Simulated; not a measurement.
**RuW: one candidate of a structure search**

Where does this trial cell of RuW go when cell and atoms are let free?

Program: an electronic-structure code. Level of theory: DFT PBE, scalar-relativistic, plane waves, PAW. These are calculated values, not measurements.

1 further run of the same task is left out (it didn't finish).

## (1) Starting point

It takes space group Immm (No. 71, orthorhombic). The conventional cell has a = 3.832 Å, b = 3.872 Å, c = 4.705 Å, α = 90.00°, β = 90.00°, γ = 90.00°. Around Ru (site symmetry mmm) lie 2 W at 1.94 Å. W (site symmetry mmm) has 2 Ru at 1.94 Å as nearest neighbours.

As a file:

```cif
data_structure
_symmetry_space_group_name_H-M 'Immm'
_symmetry_Int_Tables_number 71
_cell_length_a 3.8315
_cell_length_b 3.8715
_cell_length_c 4.7049
_cell_angle_alpha 90.000
_cell_angle_beta 90.000
_cell_angle_gamma 90.000
_cell_volume 69.79
loop_
_atom_site_label
_atom_site_type_symbol
_atom_site_symmetry_multiplicity
_atom_site_Wyckoff_symbol
_atom_site_fract_x
_atom_site_fract_y
_atom_site_fract_z
_atom_site_occupancy
Ru1 Ru 2 a 0.00000 0.00000 0.00000 1
W1 W 2 d 0.00000 0.50000 0.00000 1
```

The cell is invented: random cell by space group and Wyckoff sites (Immm, No. 71). Its size is a rough estimate.

## (2) The guess as it stands, on a coarse mesh

File input.yaml:

```yaml
crystal:
  lattice:
    - [-1.91575552, 1.93576065, 2.35243833]
    - [1.91575552, -1.93576065, 2.35243833]
    - [1.91575552, 1.93576065, -2.35243833]
  atoms:
    - { symbol: Ru, position: [0.0, 0.0, 0.0] }
    - { symbol: W, position: [0.5, 0.0, 0.5] }
basis:
  ecutwfc: 420
kpoints:
  mp_grid: { grid: [6, 6, 6] }
hamiltonian:
  xc: pbe
scf:
  occupations: { method: gaussian, width: 0.1 }
  lower_state_search: "off"
output:
  forces: true
  stress: true
  eigenvalues: true
```

Command:

```sh
$ dft run input.yaml --threads 1 --pin off --max-ram 2560MiB --backend cpu --events-out ev --progress --plain --runs-dir out
```

The program printed, cut to the lines that bear on the results:

```text
[...]
SCF converged after 7 iterations
Free energy (F): -16254.832641 eV
[...]
E sigma→0 (E₀):  -16254.827355 eV
Entropy (-TS):   -0.010571 eV (-5.286 meV/atom)
Fermi energy:    19.089391 eV
[...]
--- Forces (eV/Å), atoms counted from 1 ---
  atom   1  Ru     0.00000000     0.00000000     0.00000000
  atom   2  W      0.00000000     0.00000000    -0.00000000
[...]
--- Stress (GPa, compression-positive) ---
      -16.747507       0.000000       0.000000
        0.000000     284.303166       0.000000
        0.000000       0.000000     -20.732080
  P = ⅓ Tr σ = 82.2745 GPa (822.745 kbar)
--- Band table (eV; the first three rows and the last of 46) ---
  k-point 0: bands = ["-56.3614", "-53.9542", "-28.3501", "-24.1934", "-24.1688", "-19.7142", "-19.6692", "-17.8453", "10.4241", "10.8392", "11.3828", "11.7262", "14.0154", "17.2831", "19.1622", "21.9832", "25.5993", "25.6966", "26.7814"]
[...]
```

Wall time 0.94 s (1 thread of Intel Xeon 6975P-C (Granite Rapids), shared host); peak memory 0.36 GiB.

From the probe: pressure 82.3 GPa, largest force 0.00 eV/Å, gap on this mesh none (metal). A guess like this is first relaxed loosely on the coarse mesh.

## (3) A loose first relaxation

Edit input.yaml of step 2 so:

```diff
@@ -21 +21,6 @@
   eigenvalues: true
+relax:
+  adjacent_minimum: "off"
+  f_tol: 0.04
+  max_steps: 70
+  cell: { stress_tol: 0.4 }
```

Command:

```sh
$ dft run input.yaml --threads 1 --pin off --max-ram 2560MiB --backend cpu --events-out ev --progress --plain --runs-dir out
```

The program printed:

```text
Warning: RAYON_NUM_THREADS=1 ignored (pool sized by the plan → 1); use --threads N
Engine: dft, x86_64-unknown-linux-gnu
Pseudopotentials: kind: paw
Pseudopotential: Ru, paw, valence charge 16, recommended cutoff 420 eV (normal), Ru.paw
Pseudopotential: W, paw, valence charge 14, recommended cutoff 420 eV (normal), W.paw
Functional definition: PBE
  parameter kappa = 0.804
  parameter beta = 0.06672455060314922
  exchange = pbe_x(kappa = kappa, mu = beta*pi^2/3)
  correlation = pbe_c(beta = beta)
Crystal: 2 atoms, lattice volume = 34.896 Å³
Basis set: ecut = 420 eV, 643 PW (Γ), exchange–correlation on 50×50×50 points (8 copies of the dense FFT grid, shifted against one another)
Bands: 19, of which v1, the nominal top of the filled ones, is band 15 counted from 1 (14 counted from 0)
Symmetry: 8 space group operations
Space group: Immm (ITA 71), of the structure as read, at distance tolerance 3.3e-5 Å
k-points: 46 of 216
Non-local potential: Ru, projectors of the file, l = 0: 3, l = 1: 2, l = 2: 2, l = 3: 1
Non-local potential: W, projectors of the file, l = 0: 3, l = 1: 2, l = 2: 2, l = 3: 1
PAW form: soft (Blöchl's): semilocal exchange-correlation on the pseudo side does not see the compensation charge
PAW one-centre angular grid: Ru, 590 points (default); XC on 64 Gauss nodes
PAW one-centre angular grid: W, 590 points (default); XC on 64 Gauss nodes
Initial density: superposition of atomic densities (neutral atoms: chi_scale 0, normalization atom), corrected by the library's trained network
Initial wavefunctions: pseudopotential atomic-orbital guess
Functional: x = pbe(κ = 0.804, μ = 0.2195149727645171), c = pbe(β = 0.06672455060314922)
SCF iter   1: F=—  HF=-16254.839927 eV  |F-HF|=—  |Δ(HF+E_count)|=         —  Δρ=2.29e-2  dr2=6.40e-2  ethr=1.77e-3  ⟨swp⟩=5.1  Hψ=4180  notcnv=0
preconditioner: auto → Kerker (q_TF=auto, 2.660 Å⁻¹)  [metal: Δε(μ)=0.009 eV  Ē_g=6.523 eV  σ=0.100 eV  W_gap=0.05  n_scr=12 (ndim 8)  ℏωp=23.5 eV  f_vac=0.000  D(μ)=2.16/eV (n_scr^D=18)]
SCF iter   2: F=—  HF=-16254.837344 eV  |F-HF|=—  |Δ(HF+E_count)|=   2.58e-3  Δρ=1.19e-2  dr2=1.83e-2  ethr=2.13e-4  ⟨swp⟩=1.0  Hψ=1242  notcnv=0
SCF iter   3: F=—  HF=-16254.832609 eV  |F-HF|=—  |Δ(HF+E_count)|=   4.73e-3  Δρ=1.51e-3  dr2=5.65e-4  ethr=6.09e-5  ⟨swp⟩=2.2  Hψ=1510  notcnv=0
SCF iter   4: F=—  HF=-16254.832638 eV  |F-HF|=—  |Δ(HF+E_count)|=   2.86e-5  Δρ=4.47e-4  dr2=7.32e-5  ethr=1.88e-6  ⟨swp⟩=2.5  Hψ=1459  notcnv=0
SCF iter   5: F=—  HF=-16254.832640 eV  |F-HF|=—  |Δ(HF+E_count)|=   1.79e-6  Δρ=1.21e-4  dr2=5.47e-6  ethr=2.44e-7  ⟨swp⟩=1.2  Hψ=925  notcnv=0
SCF iter   6: F=—  HF=-16254.832641 eV  |F-HF|=—  |Δ(HF+E_count)|=   9.18e-7  Δρ=2.90e-5  dr2=3.01e-7  ethr=1.82e-8  ⟨swp⟩=2.3  Hψ=1209  notcnv=0
SCF iter   7: F=-16254.832641 eV  HF=-16254.832641 eV  |F-HF|=4.69e-10  |Δ(HF+E_count)|=   2.46e-8  Δρ=6.46e-6  dr2=1.08e-8  ethr=3.33e-10  ⟨swp⟩=5.2  Hψ=3524  notcnv=0
SCF 1 converged in 7 iterations: F = -16254.832641 eV  dr2 = 1.08e-8
relax step   1: F+E_penalty+E_count = -16254.83264083 eV  Δ(F+E_penalty+E_count) = +0.000e0 eV  max|allowed force component| = 9.861e-32 eV/Å  Δτ_max = 0.0000 Å  P = +82.275 GPa  Ω = 34.896 Å³  (7 SCF iters, dr2 threshold 1.00e-7 eV, accepted)
Crystal: 2 atoms, lattice volume = 36.320 Å³
Basis set: ecut = 420 eV, 699 PW (Γ), exchange–correlation on 50×50×50 points (8 copies of the dense FFT grid, shifted against one another)
Initial density: handed on by an earlier stage of this run
Initial wavefunctions: those handed on with the density
iter 1 solved again at ethr=2.05e-4 eV; its pass at ethr=3.10e-3 eV (dr2=6.14e-2 eV) is discarded
SCF iter   1: F=—  HF=-16257.287722 eV  |F-HF|=—  |Δ(HF+E_count)|=         —  Δρ=1.21e-2  dr2=6.13e-2  ethr=2.05e-4  ⟨swp⟩=1.0  Hψ=5311  notcnv=0
preconditioner: auto → Kerker (q_TF=auto, 2.643 Å⁻¹)  [metal: Δε(μ)=0.047 eV  Ē_g=5.874 eV  σ=0.100 eV  W_gap=0.25  n_scr=12 (ndim 8)  ℏωp=23.1 eV  f_vac=0.000  D(μ)=2.17/eV (n_scr^D=16)]
SCF iter   2: F=—  HF=-16257.277645 eV  |F-HF|=—  |Δ(HF+E_count)|=   1.01e-2  Δρ=6.97e-3  dr2=2.18e-2  ethr=2.04e-4  ⟨swp⟩=1.0  Hψ=875  notcnv=0
SCF iter   3: F=—  HF=-16257.271791 eV  |F-HF|=—  |Δ(HF+E_count)|=   5.85e-3  Δρ=9.70e-4  dr2=3.73e-4  ethr=7.27e-5  ⟨swp⟩=2.0  Hψ=1172  notcnv=0
SCF iter   4: F=—  HF=-16257.271752 eV  |F-HF|=—  |Δ(HF+E_count)|=   3.88e-5  Δρ=2.18e-4  dr2=1.75e-5  ethr=1.24e-6  ⟨swp⟩=2.2  Hψ=1439  notcnv=0
SCF iter   5: F=—  HF=-16257.271753 eV  |F-HF|=—  |Δ(HF+E_count)|=   7.40e-7  Δρ=5.72e-5  dr2=1.28e-6  ethr=5.84e-8  ⟨swp⟩=2.0  Hψ=1165  notcnv=0
SCF iter   6: F=-16257.271753 eV  HF=-16257.271753 eV  |F-HF|=4.87e-9  |Δ(HF+E_count)|=   2.15e-7  Δρ=1.46e-5  dr2=7.62e-8  ethr=6.67e-10  ⟨swp⟩=5.9  Hψ=3950  notcnv=0
SCF 2 converged in 6 iterations: F = -16257.271753 eV  dr2 = 7.62e-8
relax step   2: F+E_penalty+E_count = -16257.27175296 eV  Δ(F+E_penalty+E_count) = -2.439e0 eV  max|allowed force component| = 1.233e-32 eV/Å  Δτ_max = 0.0000 Å  P = +43.765 GPa  Ω = 36.320 Å³  energy of the carried Pulay correction = -1.673e-3 eV  (6 SCF iters, dr2 threshold 2.00e-7 eV, accepted)
Crystal: 2 atoms, lattice volume = 36.585 Å³
Basis set: ecut = 420 eV, 719 PW (Γ), exchange–correlation on 50×50×50 points (8 copies of the dense FFT grid, shifted against one another)
iter 1 solved again at ethr=1.61e-4 eV; its pass at ethr=3.10e-3 eV (dr2=4.84e-2 eV) is discarded
SCF iter   1: F=—  HF=-16259.007549 eV  |F-HF|=—  |Δ(HF+E_count)|=         —  Δρ=1.15e-2  dr2=4.85e-2  ethr=1.61e-4  ⟨swp⟩=1.0  Hψ=5374  notcnv=0
preconditioner: auto → Kerker (q_TF=auto, 2.640 Å⁻¹)  [metal: Δε(μ)=0.067 eV  Ē_g=5.396 eV  σ=0.100 eV  W_gap=0.36  n_scr=12 (ndim 8)  ℏωp=23.0 eV  f_vac=0.000  D(μ)=1.58/eV (n_scr^D=14)]
SCF iter   2: F=—  HF=-16258.998231 eV  |F-HF|=—  |Δ(HF+E_count)|=   9.32e-3  Δρ=6.19e-3  dr2=1.49e-2  ethr=1.61e-4  ⟨swp⟩=1.3  Hψ=951  notcnv=0
SCF iter   3: F=—  HF=-16258.993745 eV  |F-HF|=—  |Δ(HF+E_count)|=   4.49e-3  Δρ=1.22e-3  dr2=6.76e-4  ethr=4.96e-5  ⟨swp⟩=2.0  Hψ=1161  notcnv=0
SCF iter   4: F=—  HF=-16258.993637 eV  |F-HF|=—  |Δ(HF+E_count)|=   1.08e-4  Δρ=2.18e-4  dr2=1.55e-5  ethr=2.25e-6  ⟨swp⟩=2.0  Hψ=1184  notcnv=0
SCF iter   5: F=—  HF=-16258.993639 eV  |F-HF|=—  |Δ(HF+E_count)|=   1.27e-6  Δρ=4.85e-5  dr2=9.44e-7  ethr=5.17e-8  ⟨swp⟩=2.3  Hψ=1479  notcnv=0
SCF iter   6: F=-16258.993639 eV  HF=-16258.993639 eV  |F-HF|=2.97e-9  |Δ(HF+E_count)|=   5.74e-8  Δρ=1.11e-5  dr2=4.27e-8  ethr=6.67e-10  ⟨swp⟩=5.5  Hψ=3834  notcnv=0
SCF 3 converged in 6 iterations: F = -16258.993639 eV  dr2 = 4.27e-8
relax step   3: F+E_penalty+E_count = -16258.99363878 eV  Δ(F+E_penalty+E_count) = -1.722e0 eV  max|allowed force component| = 1.233e-32 eV/Å  Δτ_max = 0.0000 Å  P = +19.813 GPa  Ω = 36.585 Å³  energy of the carried Pulay correction = -2.688e-3 eV  (6 SCF iters, dr2 threshold 2.00e-7 eV, accepted)
[... from here on, the SCF cycles and remarks between the steps are left out ...]
relax step   4: F+E_penalty+E_count = -16260.26601094 eV  Δ(F+E_penalty+E_count) = -1.272e0 eV  max|allowed force component| = 2.667e-29 eV/Å  Δτ_max = 0.0000 Å  P = +7.484 GPa  Ω = 35.568 Å³  energy of the carried Pulay correction = -2.957e-3 eV  (6 SCF iters, dr2 threshold 2.00e-7 eV, accepted)
relax step   5: F+E_penalty+E_count = -16261.15174282 eV  Δ(F+E_penalty+E_count) = -8.857e-1 eV  max|allowed force component| = 4.930e-31 eV/Å  Δτ_max = 0.0000 Å  P = +6.633 GPa  Ω = 33.602 Å³  energy of the carried Pulay correction = -2.573e-3 eV  (6 SCF iters, dr2 threshold 2.00e-7 eV, accepted)
relax step   6: F+E_penalty+E_count = -16261.49773966 eV  Δ(F+E_penalty+E_count) = -3.460e-1 eV  max|allowed force component| = 0.000e0 eV/Å  Δτ_max = 0.0000 Å  P = +8.004 GPa  Ω = 32.278 Å³  energy of the carried Pulay correction = -2.419e-3 eV  (6 SCF iters, dr2 threshold 2.00e-7 eV, accepted)
relax step   7: F+E_penalty+E_count = -16261.68145076 eV  Δ(F+E_penalty+E_count) = -1.837e-1 eV  max|allowed force component| = 9.861e-32 eV/Å  Δτ_max = 0.0000 Å  P = +6.552 GPa  Ω = 31.782 Å³  energy of the carried Pulay correction = -2.450e-3 eV  (6 SCF iters, dr2 threshold 2.00e-7 eV, accepted)
relax step   8: F+E_penalty+E_count = -16261.88501943 eV  Δ(F+E_penalty+E_count) = -2.036e-1 eV  max|allowed force component| = 2.524e-29 eV/Å  Δτ_max = 0.0000 Å  P = +2.831 GPa  Ω = 31.596 Å³  energy of the carried Pulay correction = -2.450e-3 eV  (6 SCF iters, dr2 threshold 2.00e-7 eV, accepted)
relax step   9: F+E_penalty+E_count = -16262.00645038 eV  Δ(F+E_penalty+E_count) = -1.214e-1 eV  max|allowed force component| = 4.930e-32 eV/Å  Δτ_max = 0.0000 Å  P = +1.649 GPa  Ω = 31.504 Å³  energy of the carried Pulay correction = -2.209e-3 eV  (6 SCF iters, dr2 threshold 2.00e-7 eV, accepted)
relax step  10: F+E_penalty+E_count = -16262.03127213 eV  Δ(F+E_penalty+E_count) = -2.482e-2 eV  max|allowed force component| = 1.869e-28 eV/Å  Δτ_max = 0.0000 Å  P = +0.779 GPa  Ω = 31.773 Å³  energy of the carried Pulay correction = -2.118e-3 eV  (6 SCF iters, dr2 threshold 2.00e-7 eV, accepted)
relax step  11: F+E_penalty+E_count = -16262.03159189 eV  Δ(F+E_penalty+E_count) = -3.198e-4 eV  max|allowed force component| = 2.465e-32 eV/Å  Δτ_max = 0.0000 Å  P = -0.393 GPa  Ω = 31.921 Å³  energy of the carried Pulay correction = -2.230e-3 eV  (6 SCF iters, dr2 threshold 2.00e-7 eV, accepted)
relax step  12: F+E_penalty+E_count = -16262.03169821 eV  Δ(F+E_penalty+E_count) = -1.063e-4 eV  max|allowed force component| = 3.417e-29 eV/Å  Δτ_max = 0.0000 Å  P = +0.172 GPa  Ω = 31.862 Å³  energy of the carried Pulay correction = -2.169e-3 eV  (6 SCF iters, dr2 threshold 2.00e-7 eV, accepted)
relax step  13: F+E_penalty+E_count = -16262.10458479 eV  Δ(F+E_penalty+E_count) = -7.289e-2 eV  max|allowed force component| = 2.946e-29 eV/Å  Δτ_max = 0.0000 Å  P = +3.262 GPa  Ω = 31.862 Å³  stress off target by 8.86e0 GPa  SCF on the basis re-selected at this cell (its energy is not comparable with the rows above)  (6 SCF iters)
relax step  14: F+E_penalty+E_count = -16262.11526450 eV  Δ(F+E_penalty+E_count) = -1.068e-2 eV  max|allowed force component| = 2.958e-31 eV/Å  Δτ_max = 0.0000 Å  P = +0.597 GPa  Ω = 32.135 Å³  energy of the carried Pulay correction = -1.481e-4 eV  (6 SCF iters, dr2 threshold 2.00e-7 eV, accepted)
relax step  15: F+E_penalty+E_count = -16262.11567474 eV  Δ(F+E_penalty+E_count) = -4.102e-4 eV  max|allowed force component| = 9.861e-32 eV/Å  Δτ_max = 0.0000 Å  P = +0.018 GPa  Ω = 32.198 Å³  energy of the carried Pulay correction = -1.820e-4 eV  (6 SCF iters, dr2 threshold 2.00e-7 eV, accepted)
iter 1 solved again at ethr=2.62e-8 eV; its pass at ethr=3.10e-3 eV (dr2=7.86e-6 eV) is discarded
SCF iter   1: F=—  HF=-16262.115826 eV  |F-HF|=—  |Δ(HF+E_count)|=         —  Δρ=9.17e-5  dr2=1.49e-7  ethr=2.62e-8  ⟨swp⟩=3.0  Hψ=6249  notcnv=0
preconditioner: auto → Kerker (q_TF=auto, 2.696 Å⁻¹)  [metal: Δε(μ)=0.046 eV  Ē_g=5.094 eV  σ=0.100 eV  W_gap=0.24  n_scr=16 (ndim 8)  ℏωp=24.5 eV  f_vac=0.000  D(μ)=1.14/eV (n_scr^D=4)]
SCF iter   2: F=—  HF=-16262.115837 eV  |F-HF|=—  |Δ(HF+E_count)|=   1.15e-5  Δρ=4.68e-5  dr2=3.79e-8  ethr=4.95e-10  ⟨swp⟩=2.3  Hψ=1350  notcnv=0
iter 3 did not close the SCF: its close was put off for the readings that it lacked (scf_convergence_deferred on its scf_iter line)
SCF iter   3: F=-16262.115839 eV  HF=-16262.115839 eV  |F-HF|=5.13e-10  |Δ(HF+E_count)|=   1.19e-6  Δρ=1.68e-6  dr2=1.84e-10  ethr=1.26e-10  ⟨swp⟩=2.7  Hψ=1580  notcnv=0
iter 4 did not close the SCF: its close was put off for the readings that it lacked (scf_convergence_deferred on its scf_iter line)
SCF iter   4: F=-16262.115839 eV  HF=-16262.115839 eV  |F-HF|=7.28e-12  |Δ(HF+E_count)|=  5.51e-10  Δρ=2.44e-7  dr2=1.03e-11  ethr=1.00e-12  ⟨swp⟩=1.9  Hψ=1278  notcnv=0
iter 5 did not close the SCF: its close was put off for the readings that it lacked (scf_convergence_deferred on its scf_iter line)
SCF iter   5: F=-16262.115839 eV  HF=-16262.115839 eV  |F-HF|=3.64e-12  |Δ(HF+E_count)|=  1.82e-12  Δρ=3.82e-8  dr2=3.78e-13  ethr=1.00e-12  ⟨swp⟩=1.0  Hψ=874  notcnv=0
iter 6 did not close the SCF: its close was put off for the readings that it lacked (scf_convergence_deferred on its scf_iter line)
SCF iter   6: F=-16262.115839 eV  HF=-16262.115839 eV  |F-HF|=0.00e0  |Δ(HF+E_count)|=  5.46e-12  Δρ=9.75e-9  dr2=2.85e-14  ethr=1.00e-12  ⟨swp⟩=1.0  Hψ=874  notcnv=0
SCF iter   7: F=-16262.115839 eV  HF=-16262.115839 eV  |F-HF|=3.64e-12  |Δ(HF+E_count)|=  1.82e-12  Δρ=1.90e-9  dr2=8.30e-16  ethr=1.00e-12  ⟨swp⟩=1.4  Hψ=1967  notcnv=0
SCF 16 converged in 7 iterations: F = -16262.115839 eV  dr2 = 8.30e-16
relax step  16: F+E_penalty+E_count = -16262.11583854 eV  Δ(F+E_penalty+E_count) = -1.638e-4 eV  max|allowed force component| = 9.861e-32 eV/Å  Δτ_max = 0.0000 Å  P = +0.014 GPa  Ω = 32.198 Å³  stress off target by 1.18e-1 GPa  SCF on the basis re-selected at this cell (its energy is not comparable with the rows above)  (7 SCF iters)
basis re-selected at this cell: Δ(F+E_penalty+E_count) = -1.638e-4 eV, ΔP = -0.004 GPa vs the last step (what re-selecting the basis moved, of the pressure what is left beyond the Pulay correction that the steps carried, after the strain that the cell walked since its last selection, with what the two solves' SCF thresholds leave and, on support functions, any second-order correction that the steps lacked; it is no measure of the basis error at this ecutwfc). This SCF's stress stands 1.18e-1 GPa from its target on what of the cell is left free (relax.cell.stress_tol is 4.00e-1 GPa) and its largest allowed force component is 9.86e-32 eV/Å (relax.f_tol is 4.00e-2 eV/Å): within both
SCF converged after 7 iterations
Free energy (F): -16262.115839 eV
Harris-Foulkes:  -16262.115839 eV  (|F-HF|=3.64e-12)
Internal energy: -16262.110120 eV  (E = F + TS)
E sigma→0 (E₀):  -16262.112979 eV
Entropy (-TS):   -0.005718 eV (-2.859 meV/atom)
Fermi energy:    20.808839 eV
--- Per-component energies (eV) ---
  E_band       = -199.228611
  E_kinetic    = 964.644257
  E_local      = -2145.418658  (includes V_loc(G=0)·N_el)
  E_nonlocal   = 346.866574
  E_hartree    = 729.702018
  E_xc         = -456.294124
  E_vxc        = -476.474642  (∫ρ·V_xc dr)
  E_paw        = -12024.316176  (= ΣΔE_a)
  E_vpaw       = -348.249928  (= ΣTr[D̂ρ^β])
  E_aug_tail   = -0.000251  (compensation charges beyond the density's cutoff)
  E_ewald      = -3677.293760
  E_smearing   = -0.005718  (= −TS)
  E_closure    = 0.000000  (closes the sum)
  Σ components = -16262.115839   (vs F -16262.115839, Δ=0.00e0)
--- Forces (eV/Å), atoms counted from 1 ---
  atom   1  Ru     0.00000000     0.00000000     0.00000000
  atom   2  W      0.00000000     0.00000000     0.00000000
  max |Σ_I F_I| component: 1.97e-31 eV/Å
--- Stress (GPa, compression-positive) ---
       -0.043670       0.000000       0.000000
        0.000000       0.117927       0.000000
        0.000000       0.000000      -0.032085
  P = ⅓ Tr σ = 0.0141 GPa (0.141 kbar)
--- Band table (eV; the first three rows and the last of 46) ---
  k-point 0: bands = ["-53.5323", "-51.6934", "-22.0231", "-21.7266", "-21.4425", "-17.7237", "-17.6927", "-17.2471", "12.4466", "14.7989", "15.5537", "17.0383", "18.8902", "18.9326", "19.1788", "24.1256", "24.5365", "24.7570", "26.3101"]
  k-point 1: bands = ["-53.5163", "-51.6862", "-21.9848", "-21.7141", "-21.5501", "-17.7581", "-17.6869", "-17.4552", "13.4516", "15.3754", "16.1161", "17.5604", "18.3133", "18.3867", "20.0021", "22.3393", "23.3790", "23.7062", "24.9782"]
  k-point 2: bands = ["-53.4843", "-51.6716", "-21.9088", "-21.7611", "-21.6887", "-17.8605", "-17.8187", "-17.6759", "15.7298", "16.8237", "16.8602", "17.5875", "17.6895", "19.6516", "20.0063", "21.3210", "22.4591", "22.6471", "22.9380"]
  k-point 45: bands = ["-53.5191", "-51.7018", "-22.0958", "-21.7926", "-21.4561", "-17.7261", "-17.7001", "-17.2484", "15.0136", "16.0656", "16.5681", "19.7512", "19.7751", "19.9245", "20.0880", "20.5164", "20.8483", "22.3112", "24.1820"]
--- Relaxed structure (14 steps of the walk, 14 accepted, 2 SCFs on fresh bases) ---
  F+E_penalty+E_count = -16262.11583854 eV   max|allowed force component| = 9.861e-32 eV/Å   (the final SCF, on the basis selected at the relaxed cell)
  cell:  # Å, volume = 32.1978 Å³
    - [-1.3825125490456431, 2.4470756880779927, 2.3793003775450563]
    - [1.3825125490456431, -2.4470756880779927, 2.3793003775450563]
    - [1.3825125490456431, 2.4470756880779927, -2.3793003775450563]
  atoms:
    - { symbol: Ru, position: [-4.1904161738410805e-35, -4.1904161738410805e-35, 0.0] }
    - { symbol: W, position: [0.5, 4.1904161738410805e-35, 0.5] }
```

It took 14 s on 1 thread of Intel Xeon 6975P-C (Granite Rapids), shared host; peak memory 0.38 GiB.

Step by step:

| step | energy from step 1 (eV/cell) | largest force component (eV/Å) | pressure (GPa) | volume (Å³) |
| --- | --- | --- | --- | --- |
| 1 | 0.0000 | 0.0000 | 82.27 | 34.90 |
| 2 | -2.4391 | 0.0000 | 43.76 | 36.32 |
| 3 | -4.1610 | 0.0000 | 19.81 | 36.59 |
| 4 | -5.4334 | 0.0000 | 7.48 | 35.57 |
| 5 | -6.3191 | 0.0000 | 6.63 | 33.60 |
| 6 | -6.6651 | 0.0000 | 8.00 | 32.28 |
| 7 | -6.8488 | 0.0000 | 6.55 | 31.78 |
| 8 | -7.0524 | 0.0000 | 2.83 | 31.60 |
| 9 | -7.1738 | 0.0000 | 1.65 | 31.50 |
| 10 | -7.1986 | 0.0000 | 0.78 | 31.77 |
| 11 | -7.1990 | 0.0000 | -0.39 | 31.92 |
| 12 | -7.1991 | 0.0000 | 0.17 | 31.86 |
| 13 | -7.2719 | 0.0000 | 3.26 | 31.86 |
| 14 | -7.2826 | 0.0000 | 0.60 | 32.14 |
| 15 | -7.2830 | 0.0000 | 0.02 | 32.20 |
| 16 | -7.2832 | 0.0000 | 0.01 | 32.20 |

Step 1 is the start. Steps 13, 16 each repeat the geometry before them on a plane-wave basis chosen anew, so the energy can jump there without any move.

Lengths and angles in the start's conventional setting:

|  | before | after | change |
| --- | --- | --- | --- |
| a (Å) | 3.832 | 2.765 | -27.8 % |
| b (Å) | 3.872 | 4.894 | +26.4 % |
| c (Å) | 4.705 | 4.759 | +1.1 % |
| volume (Å³/atom) | 17.45 | 16.10 | -7.7 % |
| shortest distance (Å) | 1.936 | 2.447 | +26.4 % |
| space group (0.01 Å) | Immm | Immm | same |

Forces and stress were held to the start's 8 operations: a distortion of lower symmetry was not tested.

(Continued in part 2 of 2.)
